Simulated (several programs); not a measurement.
## Many methods on one cell: TePb₂Se (ordering on rocksalt)

TePb₂Se, ordered on the rocksalt lattice (R-3m) with 4 atoms a cell, relaxed with r2SCAN in the unnamed code, was computed with several methods. Space group R-3m (No. 166), trigonal; conventional cell a = 4.495 Å, c = 21.997 Å, 32.07 Å³ an atom. Se has 6 Pb at 3.11 Å; Te has 6 Pb at 3.25 Å; Pb has 3 Se at 3.11 Å and 3 Te at 3.25 Å. Spin-unpolarised throughout. Whether this structure exists isn't addressed.

```xyz
4
Lattice="2.2474 1.2975 7.3322 -2.2474 1.2975 7.3322 0.0000 -2.5950 7.3322" Properties=species:S:1:pos:R:3 pbc="T T T"
Se    2.2474    1.2975    7.3322
Te    0.0000    0.0000   10.9983
Pb    0.0000    0.0000    5.6180
Pb    0.0000    0.0000   16.3785
```

Gaps and times are for a single point on this cell; volume and bulk modulus come from each method's own relaxation or energy curve at fixed shape, which is too stiff where a cell has free coordinates or axes. Times are rough, from shared hosts (Arm Neoverse V1; Arm Neoverse V2; Intel Xeon Processor @ 2.50GHz). Each method has its own mesh and cell size. A double dagger marks a value from a curve with shape and coordinates held. PM6 (MOPAC), PM7 (MOPAC), GFN1-xTB (tblite), GFN2-xTB (tblite) treat a cluster of cells at its zone centre, which samples few k points: where these miss a band edge, the gap comes out too large for that reason alone. Gaps from k meshes are read at a limited set of points (mesh, symmetry points, PBE's band edges), so each method's own least gap may be somewhat smaller. xTB and the PM methods were fitted mostly to molecules, and can miss a solid's gap by electronvolts. Minimal bases can be far off for gaps. Times of the plane-wave ladder aren't listed, since it ran on unlike processors and cards. GLLB-SC's gap includes the derivative discontinuity. G0W0 is at finite bands, cutoff and mesh. d marks a direct gap, i an indirect one (no mark: not told apart), a dash a value that wasn't computed or didn't pass its checks.

| method | kind | gap (eV) | own volume (Å³/atom) | bulk modulus (GPa) | atoms computed | processor time |
| --- | --- | --- | --- | --- | --- | --- |
| light PBE (260 eV and a coarse mesh) | light plane-wave | 0.61 d | – | – | 4 | 3 s |
| GFN1-xTB (tblite) | tight binding | 1.23 | – | – | cluster | – |
| PM6 (MOPAC) | semi-empirical | 2.92 | – | – | cluster | – |
| PBE/single zeta (GPAW) | small basis | 0.55 d | – | – | 4 | – |
| GFN2-xTB (tblite) | tight binding | 2.16 | – | – | cluster | – |
| PM7 (MOPAC) | semi-empirical | 5.16 | – | – | cluster | – |
| PBE | semilocal | 0.60 d | 32.63 | – | 4 | – |
| r2SCAN | semilocal | 0.88 d | 32.07 | – | 4 | – |
| PBE/SZV (CP2K) | small basis | 0.66 d | 33.60‡ | – | 4 | – |
| PBE/DZVP (CP2K) | small basis | 0.59 d | 32.57‡ | – | 4 | – |
| GLLB-SC (GPAW) | model potential | 1.26 | – | – | 4 | – |
| PBE+SOC | semilocal | 0 | – | – | 4 | – |
| PBE0 | hybrid | 1.56 d | – | – | 4 | – |
| HSE06 | hybrid | 1.00 d | – | – | 4 | – |
| G0W0@r2SCAN (140 eV screening cutoff) | many-body | 0.98 | – | – | 4 | – |
| G0W0@PBE (120 eV screening cutoff) | many-body | 0.83 | – | – | 4 | – |

Against HSE06 (1.00 eV) and with closed or daggered gaps left aside, the nearest gap at the points sampled is that of G0W0@r2SCAN (140 eV screening cutoff) (-0.02 eV) and the farthest that of PM7 (MOPAC) (+4.16 eV). HSE06 is only a yardstick of convenience, and nearness to it can be luck.

Volumes against r2SCAN's: PBE +1.7 %.

Only the rows marked +SOC include spin-orbit coupling.
